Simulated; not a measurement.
A first try at an atomisation energy of AlH6OPSi, SMILES [AlH2][O]P[SiH3], using the program, Python API.

Typed at the interpreter:
```pycon
>>> from collections import Counter
>>> import dft as az
>>> from ase import Atoms
>>> def total_energy(molecule, charge=0, unpaired=0):
...     calc = molecule.calculation().basis(gaussian="6-31G*").functional("b3lyp", dispersion="d3bj")
...     if charge:
...         calc = calc.charge(charge)
...     if unpaired:
...         calc = calc.spin("collinear", total=unpaired)
...     return calc.run().report["free_energy_ev"]
...
>>> atoms = Atoms(["Al", "O", "P", "Si", "H", "H", "H", "H", "H", "H"], positions=[
...     [0.10185, 4.35122, -0.61283],
...     [1.13987, 1.28443, -1.54785],
...     [1.55825, -0.26418, 1.27441],
...     [-0.86907, -3.34893, 0.35734],
...     [-2.94245, 4.90717, -0.30972],
...     [1.98078, 6.6988, -0.15363],
...     [3.87861, -1.63024, 0.4197],
...     [-0.38852, -4.27242, -2.20679],
...     [-0.68672, -5.40227, 2.27577],
...     [-3.61537, -2.42014, 0.50927],
... ])
>>> molecule = az.Crystal.molecule_from_ase(atoms)
>>> # Hund ground states
>>> unpaired = {"Al": 1, "O": 2, "P": 3, "Si": 2, "H": 1}
>>> counts = Counter(site.symbol for site in molecule.cartesian_sites)
>>> atom_energy = {s: total_energy(az.Crystal.molecule().atom(s, (0, 0, 0)), 0, unpaired[s]) for s in counts}
>>> whole = total_energy(molecule, 0, 0)
>>> for s, e in atom_energy.items():
...     print(f"{s:2s} x{counts[s]}  {e:14.5f} eV")
...
Al x1     -6595.17567 eV
O  x1     -2042.50349 eV
P  x1     -9286.10569 eV
Si x1     -7874.20605 eV
H  x6       -13.61312 eV
>>> print(f"AlH6OPSi: {whole:.5f} eV")
AlH6OPSi: -25878.70908 eV
>>> split = sum(counts[s] * e for s, e in atom_energy.items()) - whole
>>> print(f"atomisation energy (no zero-point term): {96.485332 * split:.1f} kJ/mol, {split / sum(counts.values()):.3f} eV an atom")
atomisation energy (no zero-point term): -92.7 kJ/mol, -0.096 eV an atom
```

No error stopped it. What is wrong with the input all the same?

The fault: lengths in bohr are read as angstrom. The correction:

```diff
--- before
+++ after
@@
 atoms = Atoms(["Al", "O", "P", "Si", "H", "H", "H", "H", "H", "H"], positions=[
-    [0.10185, 4.35122, -0.61283],
-    [1.13987, 1.28443, -1.54785],
-    [1.55825, -0.26418, 1.27441],
-    [-0.86907, -3.34893, 0.35734],
-    [-2.94245, 4.90717, -0.30972],
-    [1.98078, 6.6988, -0.15363],
-    [3.87861, -1.63024, 0.4197],
-    [-0.38852, -4.27242, -2.20679],
-    [-0.68672, -5.40227, 2.27577],
-    [-3.61537, -2.42014, 0.50927],
+    [0.0539, 2.3026, -0.3243],
+    [0.6032, 0.6797, -0.8191],
+    [0.8246, -0.1398, 0.6744],
+    [-0.4599, -1.7722, 0.1891],
+    [-1.5571, 2.5968, -0.1639],
+    [1.0482, 3.5449, -0.0813],
+    [2.0525, -0.8627, 0.2221],
+    [-0.2056, -2.2609, -1.1678],
+    [-0.3634, -2.8588, 1.2043],
+    [-1.9132, -1.2807, 0.2695],
 ])
```

Typed at the interpreter:
```pycon
[earlier lines as before]
>>> atoms = Atoms(["Al", "O", "P", "Si", "H", "H", "H", "H", "H", "H"], positions=[
...     [0.0539, 2.3026, -0.3243],
...     [0.6032, 0.6797, -0.8191],
...     [0.8246, -0.1398, 0.6744],
...     [-0.4599, -1.7722, 0.1891],
...     [-1.5571, 2.5968, -0.1639],
...     [1.0482, 3.5449, -0.0813],
...     [2.0525, -0.8627, 0.2221],
...     [-0.2056, -2.2609, -1.1678],
...     [-0.3634, -2.8588, 1.2043],
...     [-1.9132, -1.2807, 0.2695],
... ])
>>> molecule = az.Crystal.molecule_from_ase(atoms)
>>> # Hund ground states
>>> unpaired = {"Al": 1, "O": 2, "P": 3, "Si": 2, "H": 1}
>>> counts = Counter(site.symbol for site in molecule.cartesian_sites)
>>> atom_energy = {s: total_energy(az.Crystal.molecule().atom(s, (0, 0, 0)), 0, unpaired[s]) for s in counts}
>>> whole = total_energy(molecule, 0, 0)
>>> for s, e in atom_energy.items():
...     print(f"{s:2s} x{counts[s]}  {e:14.5f} eV")
...
Al x1     -6595.17567 eV
O  x1     -2042.50349 eV
P  x1     -9286.10569 eV
Si x1     -7874.20605 eV
H  x6       -13.61312 eV
>>> print(f"AlH6OPSi: {whole:.5f} eV")
AlH6OPSi: -25909.05503 eV
>>> split = sum(counts[s] * e for s, e in atom_energy.items()) - whole
>>> print(f"atomisation energy (no zero-point term): {96.485332 * split:.1f} kJ/mol, {split / sum(counts.values()):.3f} eV an atom")
atomisation energy (no zero-point term): 2835.3 kJ/mol, 2.939 eV an atom
```

Total energies depend on the basis set; only differences at equal settings carry meaning. The geometry is a force-field or estimated start, not a minimum of this method, and the basis set is short of its limit. All parts are taken at fixed geometry, without zero-point energy. b3lyp holds the VWN-RPA fit, as in Gaussian; the form of ORCA and Turbomole is b3lyp5. It ran for 4.3 s on 1 thread of Arm Neoverse V2, on a shared host, peak memory 0.24 GiB.
